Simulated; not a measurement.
# Ti2Se: a trial structure relaxed

Aim: relax Ti2Se from this start, MoSi2 (C11b) type (I4/mmm, No. 139), and see where it ends.

Program: an electronic-structure code. Level of theory: DFT PBE, scalar-relativistic, plane waves, PAW. These are calculated values, not measurements.

## Step 1: The structure to begin with

Symmetry: I4/mmm, No. 139, tetragonal system. Conventional cell: a = 3.514 Å, b = 3.514 Å, c = 8.621 Å, α = 90.00°, β = 90.00°, γ = 90.00°. Ti (site symmetry 4mm) has 5 Ti at 2.84 to 2.88 Å and 5 Se at 2.86 to 2.89 Å as nearest neighbours. Se (site symmetry 4/mmm) has 10 Ti at 2.86 to 2.89 Å as nearest neighbours.

As a file:

```
CELL_PARAMETERS angstrom
-1.75706 1.75706 4.31028
1.75706 -1.75706 4.31028
1.75706 1.75706 -4.31028
ATOMIC_POSITIONS crystal
Ti 0.66500 0.66500 0.00000
Ti 0.33500 0.33500 0.00000
Se 0.00000 0.00000 0.00000
```

## Step 2: Probe: one point at the start

The input, input.yaml:

```yaml
crystal:
  lattice:
    - [-1.7570551337, 1.7570551337, 4.3102758749]
    - [1.7570551337, -1.7570551337, 4.3102758749]
    - [1.7570551337, 1.7570551337, -4.3102758749]
  atoms:
    - { symbol: Ti, position: [0.665, 0.665, 0.0], spin: 1.0 }
    - { symbol: Ti, position: [0.335, 0.335, 0.0], spin: 1.0 }
    - { symbol: Se, position: [0.0, 0.0, 0.0] }
basis:
  ecutwfc: 420
kpoints:
  mp_grid: { grid: [8, 8, 8] }
hamiltonian:
  xc: pbe
scf:
  occupations: { method: gaussian, width: 0.1 }
  lower_state_search: "off"
output:
  forces: true
  stress: true
  eigenvalues: true
  populations: true
magnetization:
  spin_polarized: true
```

Started as:

```sh
dft run input.yaml --threads 1 --pin off --max-ram 2560MiB --backend cpu --events-out ev --progress --plain --runs-dir out
```

Output, cut to the lines that bear on the results:

```text
[...]
SCF converged after 19 iterations
Magnetization: -0.0000 μB (20.0000 up, 20.0000 down)
Absolute magnetization: 0.0000 μB (∫|ρ↑−ρ↓|, with the PAW one-centre terms)
Spin contamination: 0.0000 ħ² per cell (⟨S²⟩ above its minimum at these occupations)
Per-site moments (μB) at R_I (Å): [(-3.938611968639557e-6, 1.1734726069415253), (-3.938611968659638e-6, 1.1734726069415253), (7.709715342198094e-7, 1.1810532527115776)]
Free energy (F): -10469.933094 eV
[...]
E sigma→0 (E₀):  -10469.926674 eV
Entropy (-TS):   -0.012840 eV (-4.280 meV/atom)
Fermi energy:    13.875782 eV
[...]
--- Forces (eV/Å), atoms counted from 1 ---
  atom   1  Ti    -0.00000000     0.00000000    -0.07821419
  atom   2  Ti     0.00000000     0.00000000     0.07821419
  atom   3  Se     0.00000000    -0.00000000     0.00000000
[...]
--- Stress (GPa, compression-positive) ---
      -11.000782       0.000000      -0.000000
        0.000000     -11.000782       0.000000
       -0.000000       0.000000      -4.844441
  P = ⅓ Tr σ = -8.9487 GPa (-89.487 kbar)
--- Band table (eV; the first three rows and the last of 118) ---
  k-point 0 ↑: bands = ["-43.2431", "-43.1274", "-35.3072", "-35.2973", "-35.2973", "-35.2666", "-35.2664", "-19.5981", "-19.5981", "-19.5385", "-19.3993", "-19.3993", "-19.1875", "-1.2680", "8.3059", "10.6277", "10.6277", "11.7271", "12.3099", "13.9648", "14.0480", "14.2884", "14.7721", [...]
--- Löwdin populations: 3 sites ---
  site symbol       q [e]    m [muB]
     0     Ti     11.6868    -0.0000
     1     Ti     11.6868    -0.0000
     2     Se     16.2789     0.0000
  spilling = 0.008688 (of n_electrons = 40.000000)
```

Run time: 15 s. Hardware: 1 thread of Arm Neoverse V2, shared host; peak memory 0.41 GiB.

By site:

| atom | Löwdin electrons |
| --- | --- |
| Ti1 | 11.69 |
| Ti2 | 11.69 |
| Se3 | 16.28 |

The Löwdin counts miss 0.35 of the 40 electrons, which the atomic orbitals do not span, so they are no charges.

Read-out: pressure -8.9 GPa, largest force 0.08 eV/Å, gap on this mesh none (metal). With stress or forces this large, a rough relaxation on a coarse mesh goes ahead of the careful one.

## Step 3: Coarse relaxation

input.yaml: that of step 2 with these lines changed.

```diff
@@ -6,4 +6,4 @@
   atoms:
-    - { symbol: Ti, position: [0.665, 0.665, 0.0], spin: 1.0 }
-    - { symbol: Ti, position: [0.335, 0.335, 0.0], spin: 1.0 }
+    - { symbol: Ti, position: [0.665, 0.665, 0.0] }
+    - { symbol: Ti, position: [0.335, 0.335, 0.0] }
     - { symbol: Se, position: [0.0, 0.0, 0.0] }
@@ -22,4 +22,6 @@
   eigenvalues: true
-  populations: true
-magnetization:
-  spin_polarized: true
+relax:
+  adjacent_minimum: "off"
+  f_tol: 0.04
+  max_steps: 70
+  cell: { stress_tol: 0.4 }
```

Started as:

```sh
dft run input.yaml --threads 1 --pin off --max-ram 2560MiB --backend cpu --events-out ev --progress --plain --runs-dir out
```

Output:

```text
Warning: RAYON_NUM_THREADS=1 ignored (pool sized by the plan → 1); use --threads N
basis.fft_grid_basis auto: the FFT boxes are laid along the combinations [[1, 0, 1], [0, 1, 1], [0, 0, 1]] of the cell's own vectors, 3.514, 3.514 and 4.975 Å long. The dense box has 24×24×36 points. Along the cell's own vectors, as sized, it would have 36×36×36, 2.25 times as many. Of the 16 symmetry operations that the crystal satisfies within crystal.symmetry.tolerance (time reversal apart; of a slab, those that keep its plane) the dense box along the cell's own vectors carries 16, and the one as laid loses 12 of those. basis.fft_grid_basis: typed keeps the cell's own vectors: state it where this run's energies or levels are differenced outside the engine with another run's, or held beside a run that keeps those vectors.
Engine: dft, aarch64-unknown-linux-gnu
Pseudopotentials: kind: paw
Pseudopotential: Ti, paw, valence charge 12, recommended cutoff 420 eV (normal), Ti.paw
Pseudopotential: Se, paw, valence charge 16, recommended cutoff 420 eV (normal), Se.paw
Functional definition: PBE
  parameter kappa = 0.804
  parameter beta = 0.06672455060314922
  exchange = pbe_x(kappa = kappa, mu = beta*pi^2/3)
  correlation = pbe_c(beta = beta)
Crystal: 3 atoms, lattice volume = 53.227 Å³
Basis set: ecut = 420 eV, 1039 PW (Γ), FFT grids on a1+a3, a2+a3, a3, exchange–correlation on 48×48×72 points (8 copies of the dense FFT grid, shifted against one another)
Bands: 24, of which v1, the nominal top of the filled ones, is band 20 counted from 1 (19 counted from 0)
Symmetry: 16 space group operations
Space group: I4/mmm (ITA 139), of the structure as read, at distance tolerance 3.8e-5 Å
k-points: 59 of 512
Non-local potential: Ti, projectors of the file, l = 0: 3, l = 1: 2, l = 2: 3, l = 3: 1
Non-local potential: Se, projectors of the file, l = 0: 2, l = 1: 2, l = 2: 3, l = 3: 1
PAW form: soft (Blöchl's): semilocal exchange-correlation on the pseudo side does not see the compensation charge
PAW one-centre angular grid: Ti, 590 points (default); XC on 64 Gauss nodes
PAW one-centre angular grid: Se, 590 points (default); XC on 64 Gauss nodes
Initial density: superposition of atomic densities (neutral atoms: chi_scale 0, normalization atom), corrected by the library's trained network
Initial wavefunctions: pseudopotential atomic-orbital guess
Functional: x = pbe(κ = 0.804, μ = 0.2195149727645171), c = pbe(β = 0.06672455060314922)
SCF iter   1: F=—  HF=-10469.943677 eV  |F-HF|=—  |Δ(HF+E_count)|=         —  Δρ=7.92e-3  dr2=4.67e-2  ethr=1.77e-3  ⟨swp⟩=4.7  Hψ=4987  notcnv=0
preconditioner: auto → Kerker (q_TF=auto, 2.601 Å⁻¹)  [metal: Δε(μ)=0.022 eV  Ē_g=5.587 eV  σ=0.100 eV  W_gap=0.12  n_scr=14 (ndim 8)  ℏωp=19.0 eV  f_vac=0.000  D(μ)=2.63/eV (n_scr^D=32)]
SCF iter   2: F=—  HF=-10469.936657 eV  |F-HF|=—  |Δ(HF+E_count)|=   7.02e-3  Δρ=4.39e-3  dr2=1.70e-2  ethr=1.17e-4  ⟨swp⟩=1.0  Hψ=1888  notcnv=0
SCF iter   3: F=—  HF=-10469.933242 eV  |F-HF|=—  |Δ(HF+E_count)|=   3.42e-3  Δρ=7.90e-4  dr2=5.57e-4  ethr=4.24e-5  ⟨swp⟩=2.0  Hψ=1710  notcnv=0
SCF iter   4: F=—  HF=-10469.933138 eV  |F-HF|=—  |Δ(HF+E_count)|=   1.03e-4  Δρ=2.36e-4  dr2=3.17e-5  ethr=1.39e-6  ⟨swp⟩=2.3  Hψ=2016  notcnv=0
SCF iter   5: F=—  HF=-10469.933095 eV  |F-HF|=—  |Δ(HF+E_count)|=   4.35e-5  Δρ=7.19e-5  dr2=2.34e-6  ethr=7.93e-8  ⟨swp⟩=2.0  Hψ=2475  notcnv=0
SCF iter   6: F=—  HF=-10469.933094 eV  |F-HF|=—  |Δ(HF+E_count)|=   5.10e-7  Δρ=2.57e-5  dr2=3.31e-7  ethr=5.86e-9  ⟨swp⟩=2.0  Hψ=2446  notcnv=0
SCF iter   7: F=-10469.933094 eV  HF=-10469.933094 eV  |F-HF|=4.31e-10  |Δ(HF+E_count)|=   5.45e-8  Δρ=8.51e-6  dr2=2.91e-8  ethr=2.50e-10  ⟨swp⟩=5.0  Hψ=5916  notcnv=0
SCF 1 converged in 7 iterations: F = -10469.933094 eV  dr2 = 2.91e-8
relax step   1: F+E_penalty+E_count = -10469.93309433 eV  Δ(F+E_penalty+E_count) = +0.000e0 eV  max|allowed force component| = 7.828e-2 eV/Å  Δτ_max = 0.0000 Å  P = -8.949 GPa  Ω = 53.227 Å³  (7 SCF iters, dr2 threshold 1.00e-7 eV, accepted)
Crystal: 3 atoms, lattice volume = 47.542 Å³
Basis set: ecut = 420 eV, 923 PW (Γ), FFT grids on a1+a3, a2+a3, a3, exchange–correlation on 48×48×72 points (8 copies of the dense FFT grid, shifted against one another)
Initial density: handed on by an earlier stage of this run
Initial wavefunctions: those handed on with the density
iter 1 solved again at ethr=4.92e-4 eV; its pass at ethr=3.10e-3 eV (dr2=1.97e-1 eV) is discarded
SCF iter   1: F=—  HF=-10470.147151 eV  |F-HF|=—  |Δ(HF+E_count)|=         —  Δρ=1.26e-2  dr2=1.97e-1  ethr=4.92e-4  ⟨swp⟩=1.0  Hψ=8309  notcnv=0
preconditioner: auto → Kerker (q_TF=auto, 2.651 Å⁻¹)  [metal: Δε(μ)=0.063 eV  Ē_g=5.876 eV  σ=0.100 eV  W_gap=0.32  n_scr=10 (ndim 8)  ℏωp=20.2 eV  f_vac=0.000  D(μ)=2.31/eV (n_scr^D=24)]
SCF iter   2: F=—  HF=-10470.115643 eV  |F-HF|=—  |Δ(HF+E_count)|=   3.15e-2  Δρ=6.81e-3  dr2=6.79e-2  ethr=4.92e-4  ⟨swp⟩=2.0  Hψ=1919  notcnv=0
SCF iter   3: F=—  HF=-10470.097486 eV  |F-HF|=—  |Δ(HF+E_count)|=   1.82e-2  Δρ=1.96e-3  dr2=4.71e-3  ethr=1.70e-4  ⟨swp⟩=2.0  Hψ=1930  notcnv=0
SCF iter   4: F=—  HF=-10470.095824 eV  |F-HF|=—  |Δ(HF+E_count)|=   1.66e-3  Δρ=9.42e-4  dr2=3.63e-4  ethr=1.18e-5  ⟨swp⟩=2.0  Hψ=2819  notcnv=0  defer=1
SCF iter   5: F=—  HF=-10470.095728 eV  |F-HF|=—  |Δ(HF+E_count)|=   9.64e-5  Δρ=2.95e-4  dr2=3.81e-5  ethr=9.07e-7  ⟨swp⟩=2.0  Hψ=2511  notcnv=0  defer=1
SCF iter   6: F=—  HF=-10470.095734 eV  |F-HF|=—  |Δ(HF+E_count)|=   6.24e-6  Δρ=8.07e-5  dr2=2.56e-6  ethr=9.53e-8  ⟨swp⟩=2.8  Hψ=2347  notcnv=0  defer=1
SCF iter   7: F=-10470.095734 eV  HF=-10470.095734 eV  |F-HF|=7.83e-9  |Δ(HF+E_count)|=   3.29e-7  Δρ=1.23e-5  dr2=5.34e-8  ethr=7.50e-10  ⟨swp⟩=5.6  Hψ=6553  notcnv=0
SCF 2 converged in 7 iterations: F = -10470.095734 eV  dr2 = 5.34e-8
relax step   2: F+E_penalty+E_count = -10470.09573373 eV  Δ(F+E_penalty+E_count) = -1.626e-1 eV  max|allowed force component| = 1.340e-1 eV/Å  Δτ_max = 0.0062 Å  P = +2.678 GPa  Ω = 47.542 Å³  energy of the carried Pulay correction = +4.938e-4 eV  (7 SCF iters, dr2 threshold 3.00e-7 eV, accepted)
Crystal: 3 atoms, lattice volume = 48.735 Å³
Basis set: ecut = 420 eV, 963 PW (Γ), FFT grids on a1+a3, a2+a3, a3, exchange–correlation on 48×48×72 points (8 copies of the dense FFT grid, shifted against one another)
iter 1 solved again at ethr=4.51e-5 eV; its pass at ethr=3.10e-3 eV (dr2=1.80e-2 eV) is discarded
SCF iter   1: F=—  HF=-10470.109885 eV  |F-HF|=—  |Δ(HF+E_count)|=         —  Δρ=3.58e-3  dr2=1.75e-2  ethr=4.51e-5  ⟨swp⟩=1.9  Hψ=7995  notcnv=0
preconditioner: auto → Kerker (q_TF=auto, 2.640 Å⁻¹)  [metal: Δε(μ)=0.033 eV  Ē_g=5.963 eV  σ=0.100 eV  W_gap=0.18  n_scr=14 (ndim 8)  ℏωp=19.9 eV  f_vac=0.000  D(μ)=2.46/eV (n_scr^D=32)]
SCF iter   2: F=—  HF=-10470.107151 eV  |F-HF|=—  |Δ(HF+E_count)|=   2.73e-3  Δρ=1.95e-3  dr2=6.41e-3  ethr=4.37e-5  ⟨swp⟩=1.7  Hψ=1485  notcnv=0
SCF iter   3: F=—  HF=-10470.105471 eV  |F-HF|=—  |Δ(HF+E_count)|=   1.68e-3  Δρ=5.39e-4  dr2=3.63e-4  ethr=1.60e-5  ⟨swp⟩=2.0  Hψ=1767  notcnv=0
SCF iter   4: F=—  HF=-10470.105342 eV  |F-HF|=—  |Δ(HF+E_count)|=   1.28e-4  Δρ=2.86e-4  dr2=3.31e-5  ethr=9.08e-7  ⟨swp⟩=2.0  Hψ=2478  notcnv=0
SCF iter   5: F=—  HF=-10470.105335 eV  |F-HF|=—  |Δ(HF+E_count)|=   6.80e-6  Δρ=9.54e-5  dr2=4.09e-6  ethr=8.28e-8  ⟨swp⟩=2.0  Hψ=2449  notcnv=0
SCF iter   6: F=-10470.105335 eV  HF=-10470.105335 eV  |F-HF|=6.13e-8  |Δ(HF+E_count)|=   3.87e-7  Δρ=2.61e-5  dr2=2.85e-7  ethr=7.50e-10  ⟨swp⟩=3.1  Hψ=5592  notcnv=0
SCF 3 converged in 6 iterations: F = -10470.105335 eV  dr2 = 2.85e-7
relax step   3: F+E_penalty+E_count = -10470.10533494 eV  Δ(F+E_penalty+E_count) = -9.601e-3 eV  max|allowed force component| = 5.934e-2 eV/Å  Δτ_max = 0.0076 Å  P = -0.386 GPa  Ω = 48.735 Å³  energy of the carried Pulay correction = +3.856e-4 eV  (6 SCF iters, dr2 threshold 3.00e-7 eV, accepted)
Crystal: 3 atoms, lattice volume = 48.611 Å³
iter 1 solved again at ethr=3.03e-6 eV; its pass at ethr=3.10e-3 eV (dr2=1.21e-3 eV) is discarded
SCF iter   1: F=—  HF=-10470.106315 eV  |F-HF|=—  |Δ(HF+E_count)|=         —  Δρ=1.16e-3  dr2=1.15e-3  ethr=3.03e-6  ⟨swp⟩=2.9  Hψ=7743  notcnv=0
preconditioner: auto → Kerker (q_TF=auto, 2.641 Å⁻¹)  [metal: Δε(μ)=0.003 eV  Ē_g=5.932 eV  σ=0.100 eV  W_gap=0.02  n_scr=10 (ndim 8)  ℏωp=19.9 eV  f_vac=0.000  D(μ)=2.44/eV (n_scr^D=24)]
SCF iter   2: F=—  HF=-10470.106120 eV  |F-HF|=—  |Δ(HF+E_count)|=   1.95e-4  Δρ=6.33e-4  dr2=4.33e-4  ethr=2.87e-6  ⟨swp⟩=1.3  Hψ=1432  notcnv=0
SCF iter   3: F=—  HF=-10470.105998 eV  |F-HF|=—  |Δ(HF+E_count)|=   1.23e-4  Δρ=9.76e-5  dr2=1.13e-5  ethr=1.08e-6  ⟨swp⟩=2.0  Hψ=1776  notcnv=0
SCF iter   4: F=—  HF=-10470.106000 eV  |F-HF|=—  |Δ(HF+E_count)|=   2.34e-6  Δρ=4.06e-5  dr2=9.31e-7  ethr=2.84e-8  ⟨swp⟩=2.0  Hψ=2480  notcnv=0
iter 5 did not close the SCF: its close was put off for the readings that it lacked (scf_convergence_deferred on its scf_iter line)
SCF iter   5: F=-10470.105999 eV  HF=-10470.105999 eV  |F-HF|=6.58e-8  |Δ(HF+E_count)|=   8.49e-7  Δρ=2.27e-5  dr2=2.46e-7  ethr=2.33e-9  ⟨swp⟩=2.0  Hψ=2469  notcnv=0
SCF iter   6: F=-10470.105999 eV  HF=-10470.105999 eV  |F-HF|=5.92e-9  |Δ(HF+E_count)|=   8.62e-9  Δρ=5.72e-6  dr2=1.23e-8  ethr=6.16e-10  ⟨swp⟩=3.0  Hψ=5299  notcnv=0
the search or the solves at the SCF's close seem to have found levels that the self-consistency loop had missed (the run counts 1). By its estimate they hold under 1e-12 electrons; where the run keeps them, the occupations were computed again with them
SCF 4 converged in 6 iterations: F = -10470.105999 eV  dr2 = 1.23e-8
relax step   4: F+E_penalty+E_count = -10470.10599935 eV  Δ(F+E_penalty+E_count) = -6.644e-4 eV  max|allowed force component| = 4.151e-3 eV/Å  Δτ_max = 0.0071 Å  P = -0.044 GPa  Ω = 48.611 Å³  energy of the carried Pulay correction = +3.967e-4 eV  (6 SCF iters, dr2 threshold 3.00e-7 eV, accepted)
Initial wavefunctions: pseudopotential atomic-orbital guess (no wavefunctions were taken with the density)
iter 1 solved again at ethr=7.30e-9 eV; its pass at ethr=3.10e-3 eV (dr2=2.92e-6 eV) is discarded
SCF iter   1: F=—  HF=-10470.105300 eV  |F-HF|=—  |Δ(HF+E_count)|=         —  Δρ=1.09e-4  dr2=7.40e-7  ethr=7.30e-9  ⟨swp⟩=3.0  Hψ=9214  notcnv=0
preconditioner: auto → Kerker (q_TF=auto, 2.641 Å⁻¹)  [metal: Δε(μ)=0.015 eV  Ē_g=5.926 eV  σ=0.100 eV  W_gap=0.09  n_scr=10 (ndim 8)  ℏωp=19.9 eV  f_vac=0.000  D(μ)=2.44/eV (n_scr^D=24)]
SCF iter   2: F=—  HF=-10470.105307 eV  |F-HF|=—  |Δ(HF+E_count)|=   7.01e-6  Δρ=5.77e-5  dr2=2.40e-7  ethr=1.85e-9  ⟨swp⟩=2.1  Hψ=2493  notcnv=0
SCF iter   3: F=—  HF=-10470.105307 eV  |F-HF|=—  |Δ(HF+E_count)|=   3.18e-7  Δρ=1.62e-5  dr2=2.77e-8  ethr=5.99e-10  ⟨swp⟩=2.5  Hψ=2421  notcnv=0
iter 4 did not close the SCF: its close was put off for the readings that it lacked (scf_convergence_deferred on its scf_iter line)
SCF iter   4: F=-10470.105307 eV  HF=-10470.105307 eV  |F-HF|=7.06e-10  |Δ(HF+E_count)|=   2.30e-8  Δρ=1.95e-6  dr2=1.61e-9  ethr=6.93e-11  ⟨swp⟩=2.0  Hψ=2478  notcnv=0
iter 5 did not close the SCF: its close was put off for the readings that it lacked (scf_convergence_deferred on its scf_iter line)
SCF iter   5: F=-10470.105307 eV  HF=-10470.105307 eV  |F-HF|=8.73e-11  |Δ(HF+E_count)|=  4.18e-11  Δρ=9.28e-7  dr2=3.80e-10  ethr=4.04e-12  ⟨swp⟩=2.0  Hψ=2464  notcnv=0
SCF iter   6: F=-10470.105307 eV  HF=-10470.105307 eV  |F-HF|=1.82e-12  |Δ(HF+E_count)|=  3.82e-11  Δρ=1.44e-7  dr2=1.43e-11  ethr=1.00e-12  ⟨swp⟩=2.6  Hψ=4428  notcnv=0
SCF 5 converged in 6 iterations: F = -10470.105307 eV  dr2 = 1.43e-11
relax step   5: F+E_penalty+E_count = -10470.10530710 eV  Δ(F+E_penalty+E_count) = +6.923e-4 eV  max|allowed force component| = 4.408e-3 eV/Å  Δτ_max = 0.0000 Å  P = -0.025 GPa  Ω = 48.611 Å³  stress off target by 5.86e-2 GPa  SCF on the basis re-selected at this cell (its energy is not comparable with the rows above)  (6 SCF iters)
basis re-selected at this cell: Δ(F+E_penalty+E_count) = +6.923e-4 eV, ΔP = +0.019 GPa vs the last step (what re-selecting the basis moved, of the pressure what is left beyond the Pulay correction that the steps carried, after the strain that the cell walked since its last selection, with what the two solves' SCF thresholds leave and, on support functions, any second-order correction that the steps lacked; it is no measure of the basis error at this ecutwfc). This SCF's stress stands 5.86e-2 GPa from its target on what of the cell is left free (relax.cell.stress_tol is 4.00e-1 GPa) and its largest allowed force component is 4.41e-3 eV/Å (relax.f_tol is 4.00e-2 eV/Å): within both
SCF converged after 6 iterations
Free energy (F): -10470.105307 eV
Harris-Foulkes:  -10470.105307 eV  (|F-HF|=1.82e-12)
Internal energy: -10470.093084 eV  (E = F + TS)
E sigma→0 (E₀):  -10470.099196 eV
Entropy (-TS):   -0.012223 eV (-4.074 meV/atom)
Fermi energy:    15.448390 eV
--- Per-component energies (eV) ---
  E_band       = -569.368094
  E_kinetic    = 668.676645
  E_local      = -3477.914342  (includes V_loc(G=0)·N_el)
  E_nonlocal   = -575.986192
  E_hartree    = 1643.998854
  E_xc         = -301.201477
  E_vxc        = -345.076946  (∫ρ·V_xc dr)
  E_paw        = -4009.188391  (= ΣΔE_a)
  E_vpaw       = -127.064694  (= ΣTr[D̂ρ^β])
  E_aug_tail   = -0.000296  (compensation charges beyond the density's cutoff)
  E_ewald      = -4418.477884
  E_smearing   = -0.012223  (= −TS)
  E_closure    = -0.000000  (closes the sum)
  Σ components = -10470.105307   (vs F -10470.105307, Δ=0.00e0)
--- Forces (eV/Å), atoms counted from 1 ---
  atom   1  Ti    -0.00000000    -0.00000000     0.00440847
  atom   2  Ti     0.00000000     0.00000000    -0.00440847
  atom   3  Se    -0.00000000     0.00000000     0.00000000
  max |Σ_I F_I| component: 8.67e-19 eV/Å
--- Stress (GPa, compression-positive) ---
       -0.008178       0.000000      -0.000000
        0.000000      -0.008178       0.000000
       -0.000000       0.000000      -0.058571
  P = ⅓ Tr σ = -0.0250 GPa (-0.250 kbar)
--- Band table (eV; the first three rows and the last of 59) ---
  k-point 0: bands = ["-41.5394", "-41.3853", "-33.8583", "-33.8498", "-33.8498", "-33.8158", "-33.8151", "-17.8996", "-17.8968", "-17.8968", "-17.6599", "-17.6599", "-17.4400", "-0.2186", "9.3801", "12.1522", "12.1522", "13.2793", "13.6597", "15.2349", "15.8168", "16.0787", "16.4080", "16.4080"]
  k-point 1: bands = ["-41.5285", "-41.3921", "-33.8581", "-33.8499", "-33.8498", "-33.8154", "-33.8151", "-17.9168", "-17.9166", "-17.8801", "-17.6879", "-17.6646", "-17.4335", "0.0196", "9.6293", "11.1478", "11.2656", "13.7804", "13.8954", "15.7800", "15.9897", "16.1380", "16.4224", "16.7896"]
  k-point 2: bands = ["-41.5022", "-41.4085", "-33.8574", "-33.8502", "-33.8500", "-33.8159", "-33.8133", "-17.9721", "-17.9649", "-17.8219", "-17.7378", "-17.6762", "-17.4348", "0.5986", "10.0174", "10.1126", "10.1219", "13.9422", "14.1131", "15.1131", "15.3481", "16.3370", "16.5123", "17.1614"]
  k-point 58: bands = ["-41.5057", "-41.4196", "-33.8582", "-33.8498", "-33.8498", "-33.8158", "-33.8151", "-17.9285", "-17.9285", "-17.7224", "-17.6310", "-17.6277", "-17.6277", "0.0864", "8.0244", "12.5223", "12.5223", "12.9535", "13.6235", "16.0641", "16.1828", "16.1828", "16.5045", "17.5448"]
--- Relaxed structure (4 steps of the walk, 4 accepted, 1 SCFs on fresh bases) ---
  F+E_penalty+E_count = -10470.10530710 eV   max|allowed force component| = 4.408e-3 eV/Å   (the final SCF, on the basis selected at the relaxed cell)
  cell:  # Å, volume = 48.6111 Å³
    - [-1.6817948230507587, 1.681794823050759, 4.296644459805604]
    - [1.6817948230507587, -1.681794823050759, 4.296644459805604]
    - [1.6817948230507587, 1.681794823050759, -4.296644459805604]
  atoms:
    - { symbol: Ti, position: [0.6625785071786121, 0.6625785071786121, -1.1315296697239433e-33] }
    - { symbol: Ti, position: [0.33742149282138817, 0.33742149282138817, -7.6340741752556005e-34] }
    - { symbol: Se, position: [2.6830818975008105e-19, 2.683081897500865e-19, 2.9375063403512716e-33] }
```

Wall time 18 s (1 thread of Arm Neoverse V2, shared host); peak memory 0.37 GiB.

The steps of the relaxation:

| step | energy from step 1 (eV/cell) | largest force component (eV/Å) | pressure (GPa) | volume (Å³) |
| --- | --- | --- | --- | --- |
| 1 | 0.0000 | 0.0783 | -8.95 | 53.23 |
| 2 | -0.1626 | 0.1340 | 2.68 | 47.54 |
| 3 | -0.1722 | 0.0593 | -0.39 | 48.73 |
| 4 | -0.1729 | 0.0042 | -0.04 | 48.61 |
| 5 | -0.1722 | 0.0044 | -0.02 | 48.61 |

Step 1 is the start. Step 5 repeats the geometry before it on a plane-wave basis chosen anew for that cell, so its energy need not be comparable with the rows above.

Lengths and angles in the start's conventional setting:

|  | before | after | change |
| --- | --- | --- | --- |
| a (Å) | 3.514 | 3.364 | -4.3 % |
| b (Å) | 3.514 | 3.364 | -4.3 % |
| c (Å) | 8.621 | 8.593 | -0.3 % |
| volume (Å³/atom) | 17.74 | 16.20 | -8.7 % |
| shortest distance (Å) | 2.845 | 2.758 | -3.0 % |
| space group (0.01 Å) | I4/mmm | I4/mmm | same |

The run keeps the 16 symmetry operations of the start, so it could not have lowered the symmetry.

(Continued in part 2 of 2.)
